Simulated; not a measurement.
# CH5ClFNOSi2: molecular dynamics

The plan is to follow the molecule's vibrations and see whether its bonds hold. The start is relaxed first. Runs: 97 steps of 0.5 fs under a Langevin thermostat at 500 K; 158 steps of 1 fs at constant energy (fourth-order Milne integrator), with velocities drawn for 50 K. SMILES of the start: F[Si]1(Cl)OCN1[SiH3].

Method: RKS r2SCAN/STO-3G.

**1. The structure to begin with**

Bond lengths: F1–Si2 1.609 Å, Si2–Cl3 2.015 Å, Si2–O4 1.585 Å, O4–C5 1.440 Å, Si2–N6 1.673 Å, C5–N6 1.473 Å, N6–Si7 1.685 Å, C5–H8 1.092 Å, C5–H9 1.039 Å, Si7–H10 1.477 Å, Si7–H11 1.458 Å, Si7–H12 1.484 Å. Angles (14 of 22 angles, heavy atoms first): F1–Si2–Cl3 114.8°, F1–Si2–O4 114.2°, F1–Si2–N6 114.7°, Cl3–Si2–O4 106.1°, Cl3–Si2–N6 122.3°, O4–Si2–N6 78.3°, Si2–O4–C5 95.4°, O4–C5–N6 89.9°, Si2–N6–C5 90.5°, Si2–N6–Si7 112.5°, C5–N6–Si7 127.6°, O4–C5–H8 114.6°, O4–C5–H9 113.4°, N6–C5–H8 111.7°.

Structure file:

```xyz
12

F    -0.0536   -1.4827    2.3526
Si   -0.1878   -1.1901    0.7762
Cl    0.6105   -2.6041   -0.4176
O    -1.6786   -0.9860    0.2780
C    -1.4177    0.2416   -0.4275
N    -0.1900    0.4311    0.3638
Si    1.3145    0.9596   -0.1816
H    -2.1440    1.0356   -0.2422
H    -1.3183    0.1147   -1.4544
H     1.1731    2.4110   -0.4191
H     1.6127    0.2909   -1.4421
H     2.3562    0.7233    0.8479
```

**2. Relaxing the start**

The input, input.yaml:

```yaml
crystal:
  periodic: [false, false, false]
  atoms:
    - { symbol: F, position_ang: [-0.0536, -1.4827, 2.3526] }
    - { symbol: Si, position_ang: [-0.1878, -1.1901, 0.7762] }
    - { symbol: Cl, position_ang: [0.6105, -2.6041, -0.4176] }
    - { symbol: O, position_ang: [-1.6786, -0.986, 0.278] }
    - { symbol: C, position_ang: [-1.4177, 0.2416, -0.4275] }
    - { symbol: "N", position_ang: [-0.19, 0.4311, 0.3638] }
    - { symbol: Si, position_ang: [1.3145, 0.9596, -0.1816] }
    - { symbol: H, position_ang: [-2.144, 1.0356, -0.2422] }
    - { symbol: H, position_ang: [-1.3183, 0.1147, -1.4544] }
    - { symbol: H, position_ang: [1.1731, 2.411, -0.4191] }
    - { symbol: H, position_ang: [1.6127, 0.2909, -1.4421] }
    - { symbol: H, position_ang: [2.3562, 0.7233, 0.8479] }
basis:
  gaussian: { orbitals: STO-3G }
hamiltonian:
  xc: r2scan
relax:
  f_tol: 0.02
  max_steps: 40
```

Started as:

```bash
$ dft run input.yaml --threads 1 --pin off --max-ram 2048MiB --backend cpu --events-out ev --progress --plain --runs-dir out
```

Output, shortened:

```text
Warning: RAYON_NUM_THREADS=1 ignored (pool sized by the plan → 1); use --threads N
[...]
Functional definition: r2SCAN
[...]
730 factors; integrals over basis functions are off by at most 1.3e-5 eV
[...]
mean field -35228.37461788 eV, -1294.6188885571 hartree, gradient 3.9e-5 eV, S^2 0.000000; 0 other end points of the search recorded, 0 dependent functions left out
[...]
reference -35228.37462408 eV, -1294.6188887851 hartree; 40, 40 occupied and 12, 12 virtual orbitals, 730 factors
relax step   1: F+E_penalty+E_count = -35228.37461788 eV  Δ(F+E_penalty+E_count) = +0.000e0 eV  max|allowed force component| = 8.030e0 eV/Å  Δτ_max = 0.0000 Å  (23 SCF iters, accepted)
[...]
relax step   4: F+E_penalty+E_count = -35230.36806754 eV  Δ(F+E_penalty+E_count) = -4.784e-2 eV  max|allowed force component| = 2.384e-1 eV/Å  Δτ_max = 0.0945 Å  (26 SCF iters, accepted)
[...]
relax step   7: F+E_penalty+E_count = -35230.39119288 eV  Δ(F+E_penalty+E_count) = -5.209e-3 eV  max|allowed force component| = 9.737e-2 eV/Å  Δτ_max = 0.0819 Å  (27 SCF iters, accepted)
[...]
relax step  10: F+E_penalty+E_count = -35230.39748180 eV  Δ(F+E_penalty+E_count) = -1.687e-3 eV  max|allowed force component| = 4.885e-2 eV/Å  Δτ_max = 0.0817 Å  (25 SCF iters, accepted)
[...]
relax step  13: F+E_penalty+E_count = -35230.39912606 eV  Δ(F+E_penalty+E_count) = -1.093e-4 eV  max|allowed force component| = 4.747e-2 eV/Å  Δτ_max = 0.0093 Å  (21 SCF iters, accepted)
[...]
730 factors; integrals over basis functions are off by at most 3.1e-5 eV
mean field -35230.39925128 eV, -1294.6932924621 hartree, gradient 2.0e-5 eV, S^2 0.000000; 1 other end points of the search recorded, 0 dependent functions left out
[...]
reference -35230.39925777 eV, -1294.6932927007 hartree; 40, 40 occupied and 12, 12 virtual orbitals, 730 factors
Total energy: -35230.39925777 eV, -1294.6932927007 hartree
Atom 0 at    -0.356265    -1.607859     2.461619 Å, force    -0.002038    -0.000458    -0.000570 eV/Å
Atom 1 at    -0.372135    -1.364812     0.864727 Å, force     0.004437     0.000107     0.000561 eV/Å
Atom 2 at     0.712961    -3.027670     0.091404 Å, force    -0.000283    -0.001543     0.000460 eV/Å
Atom 3 at    -1.916715    -1.038615     0.151544 Å, force    -0.002778    -0.000574    -0.000617 eV/Å
Atom 4 at    -1.354656     0.226832    -0.410326 Å, force     0.008802     0.001821     0.005918 eV/Å
Atom 5 at     0.002344     0.201189     0.244983 Å, force    -0.002657     0.008252    -0.007500 eV/Å
Atom 6 at     1.383012     1.124432    -0.325197 Å, force    -0.001364    -0.005364     0.003688 eV/Å
Atom 7 at    -1.980283     1.102193    -0.102765 Å, force     0.002175    -0.003179    -0.001106 eV/Å
Atom 8 at    -1.323542     0.195664    -1.530360 Å, force    -0.001530    -0.000577     0.001835 eV/Å
Atom 9 at     1.094767     2.538513    -0.203042 Å, force    -0.001126     0.002551     0.000822 eV/Å
Atom 10 at     1.681226     0.836891    -1.716338 Å, force     0.001183     0.000067    -0.002354 eV/Å
Atom 11 at     2.506286     0.758140     0.507749 Å, force    -0.004821    -0.001102    -0.001136 eV/Å
Dipole moment:    -0.009447     0.598620     0.050650 e Å
```

Wall time 95 s (1 thread of an Arm CPU, shared host); peak memory 0.24 GiB.

Step by step:

```csv
step,energy from step 1 (eV),largest force component (eV/Å)
1,0.0000,8.0298
2,-1.6680,2.9927
3,-1.9456,0.8244
4,-1.9935,0.2384
5x,-1.9934,0.5558
6,-2.0114,0.1098
7,-2.0166,0.0974
8,-2.0198,0.0432
9,-2.0212,0.0692
10,-2.0229,0.0489
11,-2.0240,0.0386
12,-2.0244,0.0467
13,-2.0245,0.0475
14,-2.0246,0.0088
```

Step 1 is the start. 1 step was tried and not accepted (marked x).

After: Bond lengths: F1–Si2 1.615 Å, Si2–Cl3 2.131 Å, Si2–O4 1.732 Å, O4–C5 1.494 Å, Si2–N6 1.725 Å, C5–N6 1.507 Å, N6–Si7 1.756 Å, C5–H8 1.119 Å, C5–H9 1.121 Å, Si7–H10 1.448 Å, Si7–H11 1.452 Å, Si7–H12 1.446 Å. Angles (14 of 22 angles, heavy atoms first): F1–Si2–Cl3 103.7°, F1–Si2–O4 116.4°, F1–Si2–N6 119.3°, Cl3–Si2–O4 116.8°, Cl3–Si2–N6 117.9°, O4–Si2–N6 82.8°, Si2–O4–C5 88.8°, O4–C5–N6 99.3°, Si2–N6–C5 88.6°, Si2–N6–Si7 139.9°, C5–N6–Si7 123.9°, O4–C5–H8 110.4°, O4–C5–H9 111.3°, N6–C5–H8 113.4°.

Pairs that crossed the distance rule for bonds on the way: moved apart Si2–C5.

**3. Run 1**

97 steps of 0.5 fs under a Langevin thermostat at 500 K, from the relaxed start. H is given a mass of 2.014 u.

The input, input.yaml:

```yaml
crystal:
  periodic: [false, false, false]
  atoms:
    - { symbol: F, position_ang: [-0.356265, -1.607859, 2.461619] }
    - { symbol: Si, position_ang: [-0.372135, -1.364812, 0.864727] }
    - { symbol: Cl, position_ang: [0.712961, -3.02767, 0.091404] }
    - { symbol: O, position_ang: [-1.916715, -1.038615, 0.151544] }
    - { symbol: C, position_ang: [-1.354656, 0.226832, -0.410326] }
    - { symbol: "N", position_ang: [0.002344, 0.201189, 0.244983] }
    - { symbol: Si, position_ang: [1.383012, 1.124432, -0.325197] }
    - { symbol: H, position_ang: [-1.980283, 1.102193, -0.102765] }
    - { symbol: H, position_ang: [-1.323542, 0.195664, -1.53036] }
    - { symbol: H, position_ang: [1.094767, 2.538513, -0.203042] }
    - { symbol: H, position_ang: [1.681226, 0.836891, -1.716338] }
    - { symbol: H, position_ang: [2.506286, 0.75814, 0.507749] }
basis:
  gaussian: { orbitals: STO-3G }
hamiltonian:
  xc: r2scan
md:
  timestep: 0.5
  n_steps: 97
  ensemble: nvt_langevin
  temperature: 500.0
  initial_velocities: maxwell_boltzmann
  seed: 761499
  friction: 0.005
  masses: [{ species: H, mass: 2.014 }]
```

Started as:

```bash
$ dft run input.yaml --threads 1 --pin off --max-ram 2048MiB --backend cpu --events-out ev --progress --plain --runs-dir out
```

Output, shortened:

```text
Warning: RAYON_NUM_THREADS=1 ignored (pool sized by the plan → 1); use --threads N
[...]
[... 1 set-up line as earlier in the session ...]
[...]
727 factors; integrals over basis functions are off by at most 1.2e-5 eV
[...]
mean field -35230.39921653 eV, -1294.6932911851 hartree, gradient 5.9e-5 eV, S^2 0.000000; 0 other end points of the search recorded, 0 dependent functions left out
[...]
reference -35230.39922309 eV, -1294.6932914261 hartree; 40, 40 occupied and 12, 12 virtual orbitals, 727 factors
md step     0: t =     0.00 fs  T =   458.3 K  F+E_penalty+E_count = -35230.39921653 eV  E_kin = 0.710930 eV  (23 SCF iters)
[...]
md step    12: t =     6.00 fs  T =   262.8 K  F+E_penalty+E_count = -35230.12441361 eV  E_kin = 0.407622 eV  (29 SCF iters)
[...]
md step    24: t =    12.00 fs  T =   155.9 K  F+E_penalty+E_count = -35229.98277561 eV  E_kin = 0.241866 eV  (22 SCF iters)
[...]
md step    36: t =    18.00 fs  T =   304.0 K  F+E_penalty+E_count = -35230.14397364 eV  E_kin = 0.471539 eV  (28 SCF iters)
[...]
md step    46: t =    23.00 fs  T =   301.4 K  F+E_penalty+E_count = -35230.14655348 eV  E_kin = 0.467456 eV  (28 SCF iters)
md step    47: t =    23.50 fs  T =   306.4 K  F+E_penalty+E_count = -35230.14000185 eV  E_kin = 0.475322 eV  (29 SCF iters)
```

**4. More of the same log: dynamics from the start**

Output, continued, shortened:

```text
md step    48: t =    24.00 fs  T =   278.7 K  F+E_penalty+E_count = -35230.13653722 eV  E_kin = 0.432354 eV  (29 SCF iters)
[...]
md step    60: t =    30.00 fs  T =   176.9 K  F+E_penalty+E_count = -35229.92423386 eV  E_kin = 0.274380 eV  (23 SCF iters)
[...]
md step    72: t =    36.00 fs  T =   236.3 K  F+E_penalty+E_count = -35230.04385781 eV  E_kin = 0.366488 eV  (22 SCF iters)
[...]
md step    84: t =    42.00 fs  T =   356.2 K  F+E_penalty+E_count = -35230.18720951 eV  E_kin = 0.552536 eV  (29 SCF iters)
[...]
md step    96: t =    48.00 fs  T =   272.2 K  F+E_penalty+E_count = -35230.07760830 eV  E_kin = 0.422187 eV  (25 SCF iters)
[...]
md step    97: t =    48.50 fs  T =   260.5 K  F+E_penalty+E_count = -35230.06527124 eV  E_kin = 0.404021 eV  (25 SCF iters)
Total energy: -35230.06527785 eV, -1294.6810191650 hartree
[...]
Atom 2 at     0.644770    -3.110447     0.097949 Å, force     0.130881    -0.436408    -0.158037 eV/Å
Atom 3 at    -2.003584    -0.959177     0.413296 Å, force     2.024913    -0.033757    -0.045738 eV/Å
Atom 4 at    -1.386715     0.215203    -0.312229 Å, force     0.188411    -0.772518    -1.052561 eV/Å
Atom 5 at     0.074627     0.078016     0.104209 Å, force    -1.018461    -0.063160     0.083190 eV/Å
Atom 6 at     1.329956     1.162543    -0.488016 Å, force    -0.382278     0.506108     1.799624 eV/Å
Atom 7 at    -1.884670     1.146096     0.016395 Å, force    -0.038688     0.507481     0.170571 eV/Å
Atom 8 at    -1.538794     0.117289    -1.450687 Å, force     0.126584     0.117159     1.030116 eV/Å
Atom 9 at     0.604161     2.469944    -0.468013 Å, force     0.913115    -0.728534    -0.275524 eV/Å
Atom 10 at     1.675264     0.736089    -1.818058 Å, force     0.440687     0.214621    -0.323819 eV/Å
Atom 11 at     2.476505     1.130554     0.516671 Å, force    -1.139886     0.035771    -1.330261 eV/Å
Dipole moment:     0.107371     0.635482    -0.015158 e Å
```

Wall time 9.1 min (1 thread of an Arm CPU, shared host); peak memory 0.14 GiB.

**5. What the atoms did**

The trajectory, every 5 steps (energies from step 0):

```csv
time (fs),T (K),potential energy change (meV/atom)
0.0,458,0.0
2.5,346,11.6
5.0,266,22.1
7.5,248,25.1
10.0,150,34.2
12.5,170,33.5
15.0,237,26.8
17.5,293,22.4
20.0,323,18.9
22.5,314,20.4
25.0,300,22.0
27.5,253,28.8
30.0,177,39.6
32.5,208,33.3
35.0,262,27.4
37.5,235,31.7
40.0,284,22.7
42.5,352,17.9
45.0,315,22.4
47.5,280,25.8
48.5,260,27.8
```

time (fs), T (K) and a bar:
```
      0.0        458 ##############################
      2.0        361 #####################
      4.0        278 #############
      6.5        265 ############
      8.5        198 #####
     10.5        144 
     12.5        170 ###
     15.0        237 #########
     17.0        275 #############
     19.0        320 #################
     21.0        321 #################
     23.0        301 ###############
     25.5        300 ###############
     27.5        253 ##########
     29.5        177 ###
     31.5        189 ####
     33.5        257 ###########
     36.0        236 #########
     38.0        231 ########
     40.0        284 #############
     42.0        356 ####################
     44.5        308 ################
     46.5        297 ###############
     48.5        260 ###########
```

**6. Snapshots as a file**

Positions (Å) and forces (eV/Å):

```xyz
12
time_fs=6.0 T=263 dE=0.2748
F    -0.326   -1.590    2.515    0.050    0.071   -1.424
Si   -0.350   -1.396    0.866   -1.509    1.464    0.851
Cl    0.707   -3.035    0.093    0.292   -0.448   -0.165
O    -1.959   -1.000    0.172    1.267   -0.417    0.338
C    -1.329    0.231   -0.405   -2.031    0.804   -0.483
N    -0.026    0.204    0.223    2.076   -0.621    0.859
Si    1.380    1.128   -0.362   -1.204   -1.074   -0.267
H    -1.964    1.139   -0.128    0.384   -0.530   -0.135
H    -1.271    0.209   -1.520   -0.261   -0.181   -0.261
H     1.010    2.488   -0.183    0.077    0.825   -0.159
H     1.710    0.825   -1.768   -0.044    0.189    0.577
H     2.377    0.732    0.561    0.904   -0.080    0.270
12
time_fs=12.0 T=156 dE=0.4164
F    -0.297   -1.575    2.538    0.008    0.012   -1.628
Si   -0.345   -1.411    0.879   -1.677    2.281    0.516
Cl    0.704   -3.047    0.091    0.234   -0.453   -0.118
O    -1.977   -0.966    0.200    1.395   -0.729    0.497
C    -1.349    0.240   -0.407    0.445   -0.806   -1.031
N    -0.006    0.197    0.208    0.550   -1.230    0.766
Si    1.359    1.124   -0.396    0.283    0.102    2.150
H    -1.912    1.135   -0.137   -0.684    0.892    0.162
H    -1.253    0.193   -1.540   -0.596   -0.091    0.449
H     0.944    2.535   -0.191    0.517   -0.676   -0.517
H     1.734    0.803   -1.765    0.039    0.159    0.045
H     2.388    0.731    0.632   -0.515    0.539   -1.291
12
time_fs=18.0 T=304 dE=0.2552
F    -0.277   -1.563    2.526    0.006   -0.060   -0.656
Si   -0.350   -1.394    0.903   -1.172    1.228   -0.606
Cl    0.703   -3.070    0.083   -0.173    0.127    0.193
O    -1.967   -0.941    0.235    0.852   -0.926    0.474
C    -1.357    0.237   -0.422   -0.027    1.394    1.563
N     0.030    0.160    0.204   -1.097   -0.351   -0.364
Si    1.339    1.125   -0.408    0.146   -0.051    0.410
H    -1.940    1.215   -0.119    0.907   -1.505   -0.514
H    -1.334    0.180   -1.532   -0.145   -0.147   -0.368
H     0.943    2.507   -0.276    0.032    0.165   -0.265
H     1.761    0.808   -1.764   -0.088    0.077    0.035
H     2.357    0.825    0.544    0.759    0.048    0.097
12
time_fs=24.0 T=279 dE=0.2627
F    -0.261   -1.546    2.497    0.039   -0.162    0.671
Si   -0.371   -1.360    0.917    0.163   -0.701   -1.496
Cl    0.702   -3.094    0.073   -0.643    0.843    0.542
O    -1.935   -0.934    0.281   -0.794   -0.613    0.196
C    -1.368    0.250   -0.406    1.949   -2.119   -0.640
N     0.041    0.124    0.190   -0.801    1.188   -0.983
Si    1.316    1.128   -0.413    0.857   -0.134   -0.401
H    -1.875    1.160   -0.152   -0.888    1.550    0.758
H    -1.414    0.162   -1.544    0.185   -0.151    0.763
H     0.928    2.499   -0.407   -0.351    0.544    0.125
H     1.794    0.855   -1.758   -0.292   -0.226   -0.032
H     2.418    0.920    0.457    0.576   -0.019    0.497
12
time_fs=30.5 T=174 dE=0.4763
F    -0.236   -1.540    2.479    0.037   -0.112    0.882
Si   -0.391   -1.331    0.911    2.081   -2.437   -0.543
Cl    0.697   -3.113    0.070   -0.877    1.230    0.645
O    -1.913   -0.944    0.330   -2.076    0.067   -0.537
C    -1.335    0.221   -0.392   -1.346    1.631    0.975
N     0.038    0.109    0.154    0.492    1.042   -0.523
Si    1.301    1.125   -0.421    2.617    1.468    0.825
H    -1.873    1.222   -0.120    0.659   -1.398    0.045
H    -1.465    0.143   -1.481    0.270   -0.435   -0.809
H     0.860    2.528   -0.488   -0.066   -0.601    0.327
H     1.772    0.872   -1.749   -0.116   -0.485   -0.526
H     2.550    1.016    0.453   -1.675    0.030   -0.762
12
time_fs=36.5 T=229 dE=0.3699
F    -0.210   -1.534    2.477    0.018   -0.043    0.382
Si   -0.385   -1.338    0.895    2.330   -2.072   -0.060
Cl    0.688   -3.123    0.077   -0.808    1.125    0.554
O    -1.929   -0.949    0.371   -1.338    0.413   -0.602
C    -1.336    0.221   -0.363   -0.288   -1.614   -1.762
N     0.051    0.111    0.116    0.290   -0.406    0.640
Si    1.315    1.133   -0.421   -0.058    0.705   -2.494
H    -1.808    1.132   -0.055   -1.050    1.653    0.418
H    -1.476    0.084   -1.498    0.154    0.214    1.011
H     0.786    2.466   -0.488   -0.119    0.341    0.199
H     1.723    0.833   -1.806   -0.177   -0.064    0.550
H     2.466    1.094    0.361    1.046   -0.252    1.163
12
time_fs=42.5 T=352 dE=0.2144
F    -0.183   -1.534    2.481    0.023   -0.047    0.013
Si   -0.358   -1.371    0.883    0.685   -0.387   -0.079
Cl    0.668   -3.118    0.087   -0.424    0.482    0.260
O    -1.972   -0.953    0.401    0.775    0.212   -0.522
C    -1.356    0.204   -0.359   -0.577    1.304    2.508
N     0.072    0.107    0.102   -0.969   -1.381    0.736
Si    1.324    1.150   -0.451    0.116    0.118   -0.366
H    -1.841    1.173    0.042    0.312   -0.926   -0.916
H    -1.490    0.094   -1.429   -0.317    0.034   -1.384
H     0.692    2.431   -0.467    0.065    0.648   -0.067
H     1.669    0.789   -1.804    0.337    0.066   -0.205
H     2.473    1.125    0.427   -0.026   -0.123    0.021
12
time_fs=48.5 T=260 dE=0.3339
F    -0.151   -1.536    2.480    0.043   -0.070   -0.279
Si   -0.322   -1.407    0.868   -1.289    0.723    0.381
Cl    0.645   -3.110    0.098    0.131   -0.436   -0.158
O    -2.004   -0.959    0.413    2.025   -0.034   -0.046
C    -1.387    0.215   -0.312    0.188   -0.772   -1.053
N     0.075    0.078    0.104   -1.018   -0.063    0.083
Si    1.330    1.163   -0.488   -0.382    0.506    1.800
H    -1.885    1.146    0.016   -0.039    0.507    0.171
H    -1.539    0.117   -1.451    0.127    0.117    1.030
H     0.604    2.470   -0.468    0.913   -0.729   -0.276
H     1.675    0.736   -1.818    0.441    0.215   -0.324
H     2.477    1.131    0.517   -1.140    0.036   -1.330
```

On run 1: Against a set 500 K the second half averages 264 K with a spread of 50 K; 27 meV/atom has gone into potential energy, and a thermostat that acts over some 200 fs has not made it up in 48 fs. The bonding pattern survives the run.

**7. Run 2**

158 steps of 1 fs at constant energy (fourth-order milne integrator), with velocities drawn for 50 K, from the relaxed start.

input.yaml, as its differences from that of step 3:

```diff
@@ -20,9 +20,7 @@
 md:
-  timestep: 0.5
-  n_steps: 97
-  ensemble: nvt_langevin
-  temperature: 500.0
+  timestep: 1.0
+  n_steps: 158
+  ensemble: nve_milne
+  temperature: 50.0
   initial_velocities: maxwell_boltzmann
-  seed: 761499
-  friction: 0.005
-  masses: [{ species: H, mass: 2.014 }]
+  seed: 109877
```

Started as:

```bash
$ dft run input.yaml --threads 1 --pin off --max-ram 2048MiB --backend cpu --events-out ev --progress --plain --runs-dir out
```

Output, shortened:

```text
Warning: RAYON_NUM_THREADS=1 ignored (pool sized by the plan → 1); use --threads N
[...]
[... 1 set-up line as earlier in the session ...]
[...]
727 factors; integrals over basis functions are off by at most 1.2e-5 eV
[...]
mean field -35230.39921653 eV, -1294.6932911851 hartree, gradient 5.9e-5 eV, S^2 0.000000; 0 other end points of the search recorded, 0 dependent functions left out
[...]
reference -35230.39922309 eV, -1294.6932914261 hartree; 40, 40 occupied and 12, 12 virtual orbitals, 727 factors
md step     0: t =     0.00 fs  T =    50.0 K  F+E_penalty+E_count = -35230.39921653 eV  E_kin = 0.064630 eV  conserved = -35230.33458653 eV  (23 SCF iters)
[...]
md step    19: t =    19.00 fs  T =    26.7 K  F+E_penalty+E_count = -35230.36916885 eV  E_kin = 0.034575 eV  conserved = -35230.33459369 eV  (21 SCF iters)
[...]
md step    38: t =    38.00 fs  T =    19.7 K  F+E_penalty+E_count = -35230.36007333 eV  E_kin = 0.025482 eV  conserved = -35230.33459137 eV  (22 SCF iters)
[...]
md step    57: t =    57.00 fs  T =    34.3 K  F+E_penalty+E_count = -35230.37898843 eV  E_kin = 0.044383 eV  conserved = -35230.33460499 eV  (23 SCF iters)
[...]
md step    76: t =    76.00 fs  T =    22.3 K  F+E_penalty+E_count = -35230.36337947 eV  E_kin = 0.028803 eV  conserved = -35230.33457689 eV  (22 SCF iters)
md step    77: t =    77.00 fs  T =    18.3 K  F+E_penalty+E_count = -35230.35831533 eV  E_kin = 0.023714 eV  conserved = -35230.33460113 eV  (21 SCF iters)
md step    78: t =    78.00 fs  T =    15.4 K  F+E_penalty+E_count = -35230.35455255 eV  E_kin = 0.019964 eV  conserved = -35230.33458834 eV  (21 SCF iters)
```

(Part 1 of 2 ends here.)
